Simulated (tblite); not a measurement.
# C6H9FO2: the cost of one run

Computed with tblite 0.8.0 and PySCF 2.14.0, with density-fitted response routines of our own, on a single molecule, in the gas phase or a continuum. Atoms count from 0, in the outputs and in this text.

## 1. Starting geometry

18 atoms, charge 0, multiplicity 1; geometry from: force field or distance geometry start.

Bonds of the start (Å): C0–C1 1.35, C1–C2 1.49, C2–F3 1.38, C2–C4 1.55, C4–O5 1.45, O5–C6 1.43, C6–C7 1.53, C7–O8 1.43, O8–C2 1.43, C0–H9 1.07, C0–H10 1.09, C1–H11 1.08, C4–H12 1.09, C4–H13 1.09, C6–H14 1.10, C6–H15 1.10, C7–H16 1.10, C7–H17 1.09.

## 2. Optimising the geometry with GFN2-xTB

What the job is given:

```
{"job": {"kind": "relax", "xc": "GFN2-xTB", "basis": "xTB"}, "charge": 0, "multiplicity": 1}
C      2.805400     0.289000     0.308600
C      1.913800    -0.139900    -0.616000
C      0.435400     0.075000    -0.617000
F      0.087200     0.676000    -1.809500
C     -0.339900    -1.261100    -0.478900
O     -1.770500    -1.079200    -0.384900
C     -2.074400    -0.154700     0.666600
C     -1.359000     1.178600     0.445500
O      0.058600     0.985000     0.423800
H      3.853300     0.083700     0.213400
H      2.476100     0.873000     1.167800
H      2.294300    -0.709100    -1.455000
H     -0.165800    -1.889000    -1.353300
H     -0.007200    -1.810200     0.401900
H     -1.774000    -0.596700     1.625500
H     -3.162300    -0.014000     0.698700
H     -1.677900     1.635300    -0.500300
H     -1.602000     1.864700     1.251700
```

Command:

```console
OMP_NUM_THREADS=1 python probes_run.py task.json out
```

This one command runs all jobs of the session in turn.

Q: Estimate the wall time and peak memory of this first job on 1 thread of Arm Neoverse N1, shared host.

About 1 s, with a peak of 0.18 GiB.
